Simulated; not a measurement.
# BiH: what a guessed cell relaxes into, part 2 of 3

The task: take a trial cell of BiH to zero force and stress.

DFT PBE, scalar-relativistic, plane waves, PAW.

## Step 4: Another rough relaxation

The end of the coarse run is the new start.

File input.yaml:

```yaml
crystal:
  lattice:
    - [3.4004585038, 0.0820722848, 0.0]
    - [-0.8307026596, 3.2984522109, 0.0]
    - [0.0, 0.0, 23.8]
  atoms:
    - { symbol: Bi, position: [0.0, 0.0, 0.2941176471] }
    - { symbol: H, position: [0.5, 0.5, 0.2941176471] }
  periodic: [true, true, false]
basis:
  ecutwfc: 420
kpoints:
  mp_grid: { grid: [6, 6, 1] }
hamiltonian:
  xc: pbe
scf:
  occupations: { method: gaussian, width: 0.1 }
  lower_state_search: "off"
output:
  forces: true
  stress: true
  eigenvalues: true
relax:
  adjacent_minimum: "off"
  f_tol: 0.04
  max_steps: 70
  cell: { stress_2d_tol: 0.16 }
```

Command:

```console
$ dft run input.yaml --threads 1 --pin off --max-ram 2048MiB --backend cpu --events-out ev --progress --plain --runs-dir out
```

The log of the run:

```text
Warning: RAYON_NUM_THREADS=1 ignored (pool sized by the plan → 1); use --threads N
Engine: dft, x86_64-unknown-linux-gnu
Pseudopotentials: kind: paw
Pseudopotential: Bi, paw, valence charge 15, recommended cutoff 420 eV (normal), Bi.paw
Pseudopotential: H, paw, valence charge 1, recommended cutoff 420 eV (normal), H.paw
Functional definition: PBE
  parameter kappa = 0.804
  parameter beta = 0.06672455060314922
  exchange = pbe_x(kappa = kappa, mu = beta*pi^2/3)
  correlation = pbe_c(beta = beta)
Crystal: 2 atoms, lattice volume = 268.569 Å³
Basis set: ecut = 420 eV, 5273 PW (Γ), exchange–correlation on 48×48×320 points (8 copies of the dense FFT grid, shifted against one another)
Bands: 12, of which v1, the nominal top of the filled ones, is band 8 counted from 1 (7 counted from 0)
Symmetry: 8 space group operations
Space group: Cmmm (ITA 65), of the structure as read, at distance tolerance 6.5e-5 Å
k-points: 13 of 36
Non-local potential: Bi, projectors of the file, l = 0: 2, l = 1: 2, l = 2: 2, l = 3: 2
Non-local potential: H, projectors of the file, l = 0: 2, l = 1: 1
PAW form: soft (Blöchl's): semilocal exchange-correlation on the pseudo side does not see the compensation charge
PAW one-centre angular grid: Bi, 590 points (default); XC on 64 Gauss nodes
PAW one-centre angular grid: H, 110 points (default); XC on 64 Gauss nodes
Initial density: superposition of atomic densities (neutral atoms: chi_scale 0, normalization atom), corrected by the library's trained network
Initial wavefunctions: pseudopotential atomic-orbital guess
Functional: x = pbe(κ = 0.804, μ = 0.2195149727645171), c = pbe(β = 0.06672455060314922)
SCF iter   1: F=—  HF=-12410.784666 eV  |F-HF|=—  |Δ(HF+E_count)|=         —  Δρ=1.25e-3  dr2=7.37e-3  ethr=1.77e-3  ⟨swp⟩=10.2  Hψ=1414  notcnv=0
preconditioner: auto → LDOS  [metal: Δε(μ)=0.055 eV  Ē_g=8.831 eV  σ=0.100 eV  W_gap=0.29  n_scr=12 (ndim 8)  ℏωp=5.4 eV  f_vac=0.787  D(μ)=2.64/eV (n_scr^D=10)  β→1.0]
SCF iter   2: F=—  HF=-12410.786313 eV  |F-HF|=—  |Δ(HF+E_count)|=   1.65e-3  Δρ=6.33e-4  dr2=1.11e-3  ethr=4.61e-5  ⟨swp⟩=3.4  Hψ=453  notcnv=0  defer=1
SCF iter   3: F=—  HF=-12410.786422 eV  |F-HF|=—  |Δ(HF+E_count)|=   1.09e-4  Δρ=1.49e-4  dr2=1.44e-4  ethr=6.96e-6  ⟨swp⟩=3.5  Hψ=317  notcnv=0  defer=1
SCF iter   4: F=—  HF=-12410.786431 eV  |F-HF|=—  |Δ(HF+E_count)|=   8.52e-6  Δρ=5.38e-5  dr2=1.41e-5  ethr=9.00e-7  ⟨swp⟩=3.1  Hψ=269  notcnv=0  defer=1
SCF iter   5: F=—  HF=-12410.786427 eV  |F-HF|=—  |Δ(HF+E_count)|=   4.08e-6  Δρ=1.91e-5  dr2=7.78e-7  ethr=8.81e-8  ⟨swp⟩=3.3  Hψ=308  notcnv=0  defer=1
iter 6 did not close the SCF: its close was put off until two iterations running show no level that it waits for move by more than its bar (scf_convergence_deferred on its scf_iter line)
SCF iter   6: F=-12410.786427 eV  HF=-12410.786427 eV  |F-HF|=9.95e-8  |Δ(HF+E_count)|=   6.44e-8  Δρ=5.38e-6  dr2=8.10e-8  ethr=6.25e-10  ⟨swp⟩=15.1  Hψ=1322  notcnv=0
iter 7 did not close the SCF: its close was put off until two iterations running show no level that it waits for move by more than its bar (scf_convergence_deferred on its scf_iter line)
SCF iter   7: F=-12410.786427 eV  HF=-12410.786427 eV  |F-HF|=6.74e-9  |Δ(HF+E_count)|=   1.27e-7  Δρ=1.14e-6  dr2=4.66e-9  ethr=5.06e-10  ⟨swp⟩=6.4  Hψ=847  notcnv=0
SCF iter   8: F=-12410.786427 eV  HF=-12410.786427 eV  |F-HF|=1.68e-9  |Δ(HF+E_count)|=   6.69e-9  Δρ=1.69e-7  dr2=1.40e-10  ethr=2.91e-11  ⟨swp⟩=4.0  Hψ=649  notcnv=0
SCF 1 converged in 8 iterations: F = -12410.786427 eV  dr2 = 1.40e-10
relax step   1: F+E_penalty+E_count = -12410.78642682 eV  Δ(F+E_penalty+E_count) = +0.000e0 eV  max|allowed force component| = 2.864e-25 eV/Å  Δτ_max = 0.0000 Å  P = +0.090 N/m  Ω = 268.569 Å³  fix = [c, alpha, beta]  reactions: c -0.000 N/m  (8 SCF iters, dr2 threshold 1.00e-7 eV, accepted)
Crystal: 2 atoms, lattice volume = 267.865 Å³
Basis set: ecut = 420 eV, 5285 PW (Γ), exchange–correlation on 48×48×320 points (8 copies of the dense FFT grid, shifted against one another)
Initial density: handed on by an earlier stage of this run
Initial wavefunctions: those handed on with the density
iter 1 solved again at ethr=1.28e-4 eV; its pass at ethr=3.10e-3 eV (dr2=2.05e-2 eV) is discarded
SCF iter   1: F=—  HF=-12410.831220 eV  |F-HF|=—  |Δ(HF+E_count)|=         —  Δρ=2.07e-3  dr2=2.05e-2  ethr=1.28e-4  ⟨swp⟩=2.2  Hψ=1405  notcnv=0
preconditioner: auto → LDOS  [metal: Δε(μ)=0.033 eV  Ē_g=8.784 eV  σ=0.100 eV  W_gap=0.18  n_scr=12 (ndim 8)  ℏωp=5.3 eV  f_vac=0.781  D(μ)=2.47/eV (n_scr^D=8)  β→1.0]
SCF iter   2: F=—  HF=-12410.825038 eV  |F-HF|=—  |Δ(HF+E_count)|=   6.18e-3  Δρ=7.44e-4  dr2=1.40e-3  ethr=1.28e-4  ⟨swp⟩=2.0  Hψ=224  notcnv=0
SCF iter   3: F=—  HF=-12410.825454 eV  |F-HF|=—  |Δ(HF+E_count)|=   4.16e-4  Δρ=2.25e-4  dr2=2.48e-4  ethr=8.76e-6  ⟨swp⟩=2.6  Hψ=301  notcnv=0
SCF iter   4: F=—  HF=-12410.825453 eV  |F-HF|=—  |Δ(HF+E_count)|=   1.51e-6  Δρ=3.49e-5  dr2=2.70e-6  ethr=1.55e-6  ⟨swp⟩=2.4  Hψ=251  notcnv=0
SCF iter   5: F=—  HF=-12410.825446 eV  |F-HF|=—  |Δ(HF+E_count)|=   6.71e-6  Δρ=7.99e-6  dr2=1.36e-7  ethr=1.25e-9  ⟨swp⟩=16.1  Hψ=1415  notcnv=0
iter 6 did not close the SCF: its close was put off until two iterations running show no level that it waits for move by more than its bar (scf_convergence_deferred on its scf_iter line)
SCF iter   6: F=-12410.825446 eV  HF=-12410.825446 eV  |F-HF|=2.03e-8  |Δ(HF+E_count)|=   1.11e-7  Δρ=3.73e-6  dr2=4.03e-8  ethr=8.52e-10  ⟨swp⟩=6.0  Hψ=797  notcnv=0
SCF iter   7: F=-12410.825446 eV  HF=-12410.825446 eV  |F-HF|=1.42e-8  |Δ(HF+E_count)|=   2.36e-8  Δρ=7.39e-7  dr2=2.75e-9  ethr=2.52e-10  ⟨swp⟩=5.8  Hψ=802  notcnv=0
SCF 2 converged in 7 iterations: F = -12410.825446 eV  dr2 = 2.75e-9
relax step   2: F+E_penalty+E_count = -12410.82544595 eV  Δ(F+E_penalty+E_count) = -3.902e-2 eV  max|allowed force component| = 4.347e-25 eV/Å  Δτ_max = 0.0000 Å  P = -0.289 N/m  Ω = 267.865 Å³  energy of the carried Pulay correction = -1.969e-5 eV  fix = [c, alpha, beta]  reactions: c -0.000 N/m  (7 SCF iters, dr2 threshold 2.00e-7 eV, accepted)
Crystal: 2 atoms, lattice volume = 259.826 Å³
Basis set: ecut = 420 eV, 5141 PW (Γ), exchange–correlation on 48×48×320 points (8 copies of the dense FFT grid, shifted against one another)
iter 1 solved again at ethr=1.80e-4 eV; its pass at ethr=3.10e-3 eV (dr2=2.89e-2 eV) is discarded
SCF iter   1: F=—  HF=-12410.855568 eV  |F-HF|=—  |Δ(HF+E_count)|=         —  Δρ=2.28e-3  dr2=2.86e-2  ethr=1.80e-4  ⟨swp⟩=1.8  Hψ=1473  notcnv=0
preconditioner: auto → LDOS  [metal: Δε(μ)=0.025 eV  Ē_g=8.068 eV  σ=0.100 eV  W_gap=0.14  n_scr=12 (ndim 8)  ℏωp=5.1 eV  f_vac=0.780  D(μ)=2.63/eV (n_scr^D=10)  β→1.0]
SCF iter   2: F=—  HF=-12410.849666 eV  |F-HF|=—  |Δ(HF+E_count)|=   5.90e-3  Δρ=1.27e-3  dr2=5.47e-3  ethr=1.79e-4  ⟨swp⟩=2.4  Hψ=250  notcnv=0
SCF iter   3: F=—  HF=-12410.849428 eV  |F-HF|=—  |Δ(HF+E_count)|=   2.37e-4  Δρ=2.62e-4  dr2=3.79e-4  ethr=3.42e-5  ⟨swp⟩=2.8  Hψ=266  notcnv=0
SCF iter   4: F=—  HF=-12410.849498 eV  |F-HF|=—  |Δ(HF+E_count)|=   6.93e-5  Δρ=4.79e-5  dr2=6.79e-6  ethr=2.37e-6  ⟨swp⟩=2.9  Hψ=284  notcnv=0
SCF iter   5: F=—  HF=-12410.849485 eV  |F-HF|=—  |Δ(HF+E_count)|=   1.26e-5  Δρ=1.47e-5  dr2=6.91e-7  ethr=4.24e-8  ⟨swp⟩=3.1  Hψ=297  notcnv=0
iter 6 did not close the SCF: its close was put off until two iterations running show no level that it waits for move by more than its bar (scf_convergence_deferred on its scf_iter line)
SCF iter   6: F=-12410.849486 eV  HF=-12410.849486 eV  |F-HF|=6.77e-8  |Δ(HF+E_count)|=   4.67e-7  Δρ=4.97e-6  dr2=7.91e-8  ethr=1.25e-9  ⟨swp⟩=12.0  Hψ=1141  notcnv=0
SCF iter   7: F=-12410.849486 eV  HF=-12410.849486 eV  |F-HF|=6.02e-9  |Δ(HF+E_count)|=   9.45e-8  Δρ=1.64e-6  dr2=8.00e-9  ethr=4.94e-10  ⟨swp⟩=5.8  Hψ=823  notcnv=0
SCF 3 converged in 7 iterations: F = -12410.849486 eV  dr2 = 8.00e-9
relax step   3: F+E_penalty+E_count = -12410.84948578 eV  Δ(F+E_penalty+E_count) = -2.404e-2 eV  max|allowed force component| = 3.550e-30 eV/Å  Δτ_max = 0.0000 Å  P = +0.308 N/m  Ω = 259.826 Å³  energy of the carried Pulay correction = +4.856e-4 eV  fix = [c, alpha, beta]  reactions: c +0.000 N/m  (7 SCF iters, dr2 threshold 2.00e-7 eV, accepted)
Crystal: 2 atoms, lattice volume = 257.951 Å³
Basis set: ecut = 420 eV, 5075 PW (Γ), exchange–correlation on 48×48×320 points (8 copies of the dense FFT grid, shifted against one another)
iter 1 solved again at ethr=1.89e-4 eV; its pass at ethr=3.10e-3 eV (dr2=3.02e-2 eV) is discarded
SCF iter   1: F=—  HF=-12410.914244 eV  |F-HF|=—  |Δ(HF+E_count)|=         —  Δρ=2.29e-3  dr2=3.03e-2  ethr=1.89e-4  ⟨swp⟩=2.0  Hψ=1359  notcnv=0
preconditioner: auto → LDOS  [insulator: Δε(μ)=0.353 eV  Ē_g=9.020 eV  σ=0.100 eV  W_gap=0.99  n_scr=12 (ndim 8)  ℏωp=5.4 eV  f_vac=0.780  D(μ)=0.13/eV (n_scr^D=2)  ε∞_Penn≈1.4  β→1.0]
SCF iter   2: F=—  HF=-12410.901814 eV  |F-HF|=—  |Δ(HF+E_count)|=   1.24e-2  Δρ=5.03e-4  dr2=4.39e-4  ethr=1.89e-4  ⟨swp⟩=2.3  Hψ=274  notcnv=0
SCF iter   3: F=—  HF=-12410.902665 eV  |F-HF|=—  |Δ(HF+E_count)|=   8.51e-4  Δρ=1.23e-4  dr2=8.19e-5  ethr=2.74e-6  ⟨swp⟩=3.0  Hψ=341  notcnv=0
SCF iter   4: F=—  HF=-12410.902644 eV  |F-HF|=—  |Δ(HF+E_count)|=   2.10e-5  Δρ=4.77e-5  dr2=4.33e-6  ethr=5.12e-7  ⟨swp⟩=3.1  Hψ=287  notcnv=0
SCF iter   5: F=—  HF=-12410.902648 eV  |F-HF|=—  |Δ(HF+E_count)|=   3.65e-6  Δρ=1.84e-5  dr2=1.02e-6  ethr=2.70e-8  ⟨swp⟩=3.1  Hψ=313  notcnv=0
SCF iter   6: F=-12410.902648 eV  HF=-12410.902648 eV  |F-HF|=5.75e-8  |Δ(HF+E_count)|=   5.50e-7  Δρ=3.27e-6  dr2=3.53e-8  ethr=1.25e-9  ⟨swp⟩=10.2  Hψ=1210  notcnv=0
SCF 4 converged in 6 iterations: F = -12410.902648 eV  dr2 = 3.53e-8
relax step   4: F+E_penalty+E_count = -12410.90264828 eV  Δ(F+E_penalty+E_count) = -5.316e-2 eV  max|allowed force component| = 1.440e-25 eV/Å  Δτ_max = 0.0000 Å  P = +0.400 N/m  Ω = 257.951 Å³  energy of the carried Pulay correction = +5.506e-4 eV  fix = [c, alpha, beta]  reactions: c -0.000 N/m  (6 SCF iters, dr2 threshold 2.00e-7 eV, accepted)
Crystal: 2 atoms, lattice volume = 253.332 Å³
Basis set: ecut = 420 eV, 4995 PW (Γ), exchange–correlation on 48×48×320 points (8 copies of the dense FFT grid, shifted against one another)
iter 1 solved again at ethr=2.50e-5 eV; its pass at ethr=3.10e-3 eV (dr2=3.99e-3 eV) is discarded
SCF iter   1: F=—  HF=-12410.905117 eV  |F-HF|=—  |Δ(HF+E_count)|=         —  Δρ=1.17e-3  dr2=4.25e-3  ethr=2.50e-5  ⟨swp⟩=3.1  Hψ=1621  notcnv=0
preconditioner: auto → LDOS  [insulator: Δε(μ)=0.264 eV  Ē_g=9.036 eV  σ=0.100 eV  W_gap=0.94  n_scr=12 (ndim 8)  ℏωp=5.5 eV  f_vac=0.781  D(μ)=0.44/eV (n_scr^D=4)  ε∞_Penn≈1.4  β→1.0]
SCF iter   2: F=—  HF=-12410.903538 eV  |F-HF|=—  |Δ(HF+E_count)|=   1.58e-3  Δρ=2.13e-4  dr2=7.46e-5  ethr=2.50e-5  ⟨swp⟩=2.3  Hψ=234  notcnv=0
SCF iter   3: F=—  HF=-12410.903636 eV  |F-HF|=—  |Δ(HF+E_count)|=   9.88e-5  Δρ=4.46e-5  dr2=7.04e-6  ethr=4.66e-7  ⟨swp⟩=3.3  Hψ=322  notcnv=0
SCF iter   4: F=—  HF=-12410.903637 eV  |F-HF|=—  |Δ(HF+E_count)|=   4.08e-7  Δρ=1.84e-5  dr2=6.14e-7  ethr=4.40e-8  ⟨swp⟩=3.2  Hψ=316  notcnv=0
SCF iter   5: F=-12410.903637 eV  HF=-12410.903637 eV  |F-HF|=2.14e-8  |Δ(HF+E_count)|=   3.95e-7  Δρ=3.76e-6  dr2=2.83e-8  ethr=1.25e-9  ⟨swp⟩=13.4  Hψ=1249  notcnv=0
SCF 5 converged in 5 iterations: F = -12410.903637 eV  dr2 = 2.83e-8
relax step   5: F+E_penalty+E_count = -12410.90363722 eV  Δ(F+E_penalty+E_count) = -9.889e-4 eV  max|allowed force component| = 3.155e-30 eV/Å  Δτ_max = 0.0000 Å  P = +1.081 N/m  Ω = 253.332 Å³  energy of the carried Pulay correction = +7.736e-4 eV  fix = [c, alpha, beta]  reactions: c +0.000 N/m  (5 SCF iters, dr2 threshold 2.00e-7 eV, accepted)
Crystal: 2 atoms, lattice volume = 260.438 Å³
Basis set: ecut = 420 eV, 5159 PW (Γ), exchange–correlation on 48×48×320 points (8 copies of the dense FFT grid, shifted against one another)
iter 1 solved again at ethr=8.15e-6 eV; its pass at ethr=3.10e-3 eV (dr2=1.30e-3 eV) is discarded
SCF iter   1: F=—  HF=-12410.932480 eV  |F-HF|=—  |Δ(HF+E_count)|=         —  Δρ=7.31e-4  dr2=1.37e-3  ethr=8.15e-6  ⟨swp⟩=3.5  Hψ=1586  notcnv=0
preconditioner: auto → LDOS  [insulator: Δε(μ)=0.303 eV  Ē_g=8.858 eV  σ=0.100 eV  W_gap=0.97  n_scr=12 (ndim 8)  ℏωp=5.4 eV  f_vac=0.782  D(μ)=0.26/eV (n_scr^D=2)  ε∞_Penn≈1.4  β→1.0]
SCF iter   2: F=—  HF=-12410.932052 eV  |F-HF|=—  |Δ(HF+E_count)|=   4.28e-4  Δρ=1.07e-4  dr2=2.57e-5  ethr=8.15e-6  ⟨swp⟩=2.2  Hψ=201  notcnv=0
SCF iter   3: F=—  HF=-12410.932086 eV  |F-HF|=—  |Δ(HF+E_count)|=   3.40e-5  Δρ=1.66e-5  dr2=5.49e-7  ethr=1.61e-7  ⟨swp⟩=3.1  Hψ=293  notcnv=0
iter 4 did not close the SCF: its close was put off until two iterations running show no level that it waits for move by more than its bar (scf_convergence_deferred on its scf_iter line)
SCF iter   4: F=-12410.932087 eV  HF=-12410.932087 eV  |F-HF|=9.46e-10  |Δ(HF+E_count)|=   9.43e-7  Δρ=3.34e-6  dr2=3.38e-8  ethr=1.25e-9  ⟨swp⟩=14.0  Hψ=1224  notcnv=0
iter 5 did not close the SCF: its close was put off until two iterations running show no level that it waits for move by more than its bar (scf_convergence_deferred on its scf_iter line)
SCF iter   5: F=-12410.932087 eV  HF=-12410.932087 eV  |F-HF|=5.59e-9  |Δ(HF+E_count)|=   4.98e-9  Δρ=1.82e-6  dr2=6.47e-9  ethr=2.12e-10  ⟨swp⟩=5.1  Hψ=723  notcnv=0
SCF iter   6: F=-12410.932087 eV  HF=-12410.932087 eV  |F-HF|=1.90e-9  |Δ(HF+E_count)|=   6.42e-9  Δρ=1.78e-7  dr2=7.07e-11  ethr=4.05e-11  ⟨swp⟩=4.2  Hψ=694  notcnv=0
SCF 6 converged in 6 iterations: F = -12410.932087 eV  dr2 = 7.07e-11
relax step   6: F+E_penalty+E_count = -12410.93208685 eV  Δ(F+E_penalty+E_count) = -2.845e-2 eV  max|allowed force component| = 3.155e-30 eV/Å  Δτ_max = 0.0000 Å  P = -0.069 N/m  Ω = 260.438 Å³  energy of the carried Pulay correction = +2.774e-4 eV  fix = [c, alpha, beta]  reactions: c -0.000 N/m  (6 SCF iters, dr2 threshold 2.00e-7 eV, accepted)
Crystal: 2 atoms, lattice volume = 260.022 Å³
Basis set: ecut = 420 eV, 5143 PW (Γ), exchange–correlation on 48×48×320 points (8 copies of the dense FFT grid, shifted against one another)
iter 1 solved again at ethr=4.89e-8 eV; its pass at ethr=3.10e-3 eV (dr2=7.83e-6 eV) is discarded
SCF iter   1: F=—  HF=-12410.932314 eV  |F-HF|=—  |Δ(HF+E_count)|=         —  Δρ=5.30e-5  dr2=8.95e-6  ethr=4.89e-8  ⟨swp⟩=4.2  Hψ=1414  notcnv=0
preconditioner: auto → LDOS  [insulator: Δε(μ)=0.334 eV  Ē_g=8.883 eV  σ=0.100 eV  W_gap=0.98  n_scr=12 (ndim 8)  ℏωp=5.4 eV  f_vac=0.781  D(μ)=0.17/eV (n_scr^D=2)  ε∞_Penn≈1.4  β→1.0]
SCF iter   2: F=—  HF=-12410.932305 eV  |F-HF|=—  |Δ(HF+E_count)|=   9.39e-6  Δρ=7.42e-6  dr2=1.18e-7  ethr=4.89e-8  ⟨swp⟩=2.5  Hψ=207  notcnv=0
SCF iter   3: F=-12410.932305 eV  HF=-12410.932305 eV  |F-HF|=2.10e-8  |Δ(HF+E_count)|=   5.87e-7  Δρ=1.16e-6  dr2=4.98e-9  ethr=5.42e-10  ⟨swp⟩=11.8  Hψ=1139  notcnv=0
SCF 7 converged in 3 iterations: F = -12410.932305 eV  dr2 = 4.98e-9
relax step   7: F+E_penalty+E_count = -12410.93230550 eV  Δ(F+E_penalty+E_count) = -2.186e-4 eV  max|allowed force component| = 5.522e-30 eV/Å  Δτ_max = 0.0000 Å  P = -0.012 N/m  Ω = 260.022 Å³  energy of the carried Pulay correction = +3.046e-4 eV  fix = [c, alpha, beta]  reactions: c -0.000 N/m  (3 SCF iters, dr2 threshold 8.67e-8 eV, accepted)
Initial wavefunctions: pseudopotential atomic-orbital guess (no wavefunctions were taken with the density)
iter 1 solved again at ethr=8.29e-8 eV; its pass at ethr=3.10e-3 eV (dr2=1.33e-5 eV) is discarded
SCF iter   1: F=—  HF=-12410.927351 eV  |F-HF|=—  |Δ(HF+E_count)|=         —  Δρ=3.07e-4  dr2=8.28e-6  ethr=8.29e-8  ⟨swp⟩=7.5  Hψ=2198  notcnv=0
preconditioner: auto → LDOS  [insulator: Δε(μ)=0.332 eV  Ē_g=8.856 eV  σ=0.100 eV  W_gap=0.98  n_scr=12 (ndim 8)  ℏωp=5.4 eV  f_vac=0.781  D(μ)=0.17/eV (n_scr^D=2)  ε∞_Penn≈1.4  β→1.0]
SCF iter   2: F=—  HF=-12410.932984 eV  |F-HF|=—  |Δ(HF+E_count)|=   5.63e-3  Δρ=9.45e-6  dr2=1.12e-6  ethr=5.17e-8  ⟨swp⟩=3.2  Hψ=268  notcnv=0
SCF iter   3: F=—  HF=-12410.932975 eV  |F-HF|=—  |Δ(HF+E_count)|=   9.39e-6  Δρ=3.69e-6  dr2=5.82e-8  ethr=7.01e-9  ⟨swp⟩=2.7  Hψ=214  notcnv=0
iter 4 met the thresholds in force, and the SCF goes on: an eigenvalue changes by 1.82 meV, over its tolerance of 1.03 meV (output.eigenvalues, Limitations)
SCF iter   4: F=-12410.932977 eV  HF=-12410.932977 eV  |F-HF|=6.81e-9  |Δ(HF+E_count)|=   2.13e-6  Δρ=3.23e-7  dr2=2.04e-10  ethr=1.28e-12  ⟨swp⟩=12.8  Hψ=1429  notcnv=0
SCF iter   5: F=-12410.932977 eV  HF=-12410.932977 eV  |F-HF|=1.60e-10  |Δ(HF+E_count)|=   6.87e-9  Δρ=1.54e-7  dr2=5.32e-11  ethr=1.27e-12  ⟨swp⟩=6.2  Hψ=837  notcnv=0
SCF 8 converged in 5 iterations: F = -12410.932977 eV  dr2 = 5.32e-11
relax step   8: F+E_penalty+E_count = -12410.93297673 eV  Δ(F+E_penalty+E_count) = -6.712e-4 eV  max|allowed force component| = 3.254e-30 eV/Å  Δτ_max = 0.0000 Å  P = -0.013 N/m  Ω = 260.022 Å³  fix = [c, alpha, beta]  reactions: c -0.000 N/m  stress off target by 3.34e-2 N/m on what of the cell is left free  SCF on the basis re-selected at this cell (its energy is not comparable with the rows above)  (5 SCF iters)
basis re-selected at this cell: Δ(F+E_penalty+E_count) = -6.712e-4 eV, ΔP = -0.001 N/m vs the last step (what re-selecting the basis moved, of the pressure what is left beyond the Pulay correction that the steps carried, after the strain that the cell walked since its last selection, with what the two solves' SCF thresholds leave and, on support functions, any second-order correction that the steps lacked; it is no measure of the basis error at this ecutwfc). This SCF's stress stands 3.34e-2 N/m from its target on what of the cell is left free (relax.cell.stress_2d_tol is 1.60e-1 N/m) and its largest allowed force component is 3.25e-30 eV/Å (relax.f_tol is 4.00e-2 eV/Å): within both
SCF converged after 5 iterations
an eigenvalue changed by more than its tolerance at an iteration that met the thresholds in force, so the SCF went on 1 time: the last check found none over its tolerance
Free energy (F): -12410.932977 eV
Harris-Foulkes:  -12410.932977 eV  (|F-HF|=1.60e-10)
Internal energy: -12410.932100 eV  (E = F + TS)
E sigma→0 (E₀):  -12410.932538 eV
Entropy (-TS):   -0.000877 eV (-0.438 meV/atom)
Fermi energy:    -4.526656 eV
--- Per-component energies (eV) ---
  E_band       = -333.773593
  E_kinetic    = 313.952813
  E_local      = -12721.967439  (includes V_loc(G=0)·N_el)
  E_nonlocal   = 561.548970
  E_hartree    = 5976.842298
  E_xc         = -159.335413
  E_vxc        = -154.533011  (∫ρ·V_xc dr)
  E_paw        = -10663.406107  (= ΣΔE_a)
  E_vpaw       = -286.458307  (= ΣTr[D̂ρ^β])
  E_aug_tail   = -0.001421  (compensation charges beyond the density's cutoff)
  E_ewald      = 4281.434198
  E_smearing   = -0.000877  (= −TS)
  E_closure    = 0.000000  (closes the sum)
  Σ components = -12410.932977   (vs F -12410.932977, Δ=0.00e0)
--- Forces (eV/Å), atoms counted from 1 ---
  atom   1  Bi     0.00000000    -0.00000000     0.00000000
  atom   2  H     -0.00000000    -0.00000000     0.00000000
  max |Σ_I F_I| component: 6.11e-30 eV/Å
--- 2D stress c σ (N/m, compression-positive) ---
       -0.018275       0.019871       0.000000
        0.019871      -0.007239       0.000000
        0.000000       0.000000       0.000000
  P = ½ c Tr σ = -0.0128 N/m
--- Band table (eV; the first three rows and the last of 13) ---
  k-point 0: bands = ["-27.6647", "-27.4394", "-27.3743", "-27.3297", "-27.3294", "-17.2784", "-6.7922", "-4.1171", "-1.3126 (-1.3126°)", "-1.3087 (-1.3087°)", "-1.2871", "-0.2495"]
  k-point 1: bands = ["-27.6240", "-27.4129", "-27.3938", "-27.3497", "-27.3279", "-16.9156", "-6.4238", "-6.3914", "-1.1230 (-1.1231°)", "-0.8986 (-0.8986°)", "-0.4358", "0.1208"]
  k-point 2: bands = ["-27.5659", "-27.4324", "-27.3897", "-27.3362", "-27.3245", "-15.8971", "-9.5592", "-5.4597", "-0.4095 (-0.4094°)", "0.1325 (0.1325°)", "0.4410", "0.7459"]
  k-point 12: bands = ["-27.5717", "-27.4001", "-27.3997", "-27.2866", "-27.2793", "-13.1930", "-7.5602", "-7.2034", "-7.1974", "-2.8372", "2.6493", "2.6574"]
  ° read free of the cell's end (the report's vacuum.weakly_bound_levels)
--- Relaxed structure (7 steps of the walk, 7 accepted, 1 SCFs on fresh bases) ---
  F+E_penalty+E_count = -12410.93297673 eV   max|allowed force component| = 3.254e-30 eV/Å   (the final SCF, on the basis selected at the relaxed cell)
  cell:  # Å, volume = 260.0222 Å³
    - [3.275225626265822, 0.44519861276271294, 0.0]
    - [-0.4473084862170931, 3.2749381407764577, 0.0]
    - [0.0, 0.0, 23.8]
  atoms:
    - { symbol: Bi, position: [-5.649099780842945e-35, -2.321499853682766e-34, 0.2941176471] }
    - { symbol: H, position: [0.5, 0.4999999999999999, 0.2941176471] }
```

Run time: 16 s. Hardware: 1 thread of Intel Xeon 6975P-C (Granite Rapids), shared host; peak memory 0.5 GiB.

Step by step:

| step | energy from step 1 (eV/cell) | largest force component (eV/Å) | area (Å²) |
| --- | --- | --- | --- |
| 1 | 0.0000 | 0.0000 | 11.284 |
| 2 | -0.0390 | 0.0000 | 11.255 |
| 3 | -0.0631 | 0.0000 | 10.917 |
| 4 | -0.1162 | 0.0000 | 10.838 |
| 5 | -0.1172 | 0.0000 | 10.644 |
| 6 | -0.1457 | 0.0000 | 10.943 |
| 7 | -0.1459 | 0.0000 | 10.925 |
| 8 | -0.1466 | 0.0000 | 10.925 |

Step 1 is the start. The plane-wave basis is chosen anew at step 8, where the geometry repeats and the energy can jump.

|  | before | after |
| --- | --- | --- |
| a (Å) | 3.401 | 3.305 |
| b (Å) | 3.401 | 3.305 |
| γ (°) | 102.8 | 90.0 |
| area (Å²/atom) | 5.64 | 5.46 |
| thickness between outermost nuclei (Å) | 0.00 | 0.00 |
| shortest distance (Å) | 2.123 | 2.336 |
| layer group | cmmm (No. 47) | p4/mmm (No. 61) |

[end of part 2 of 3]
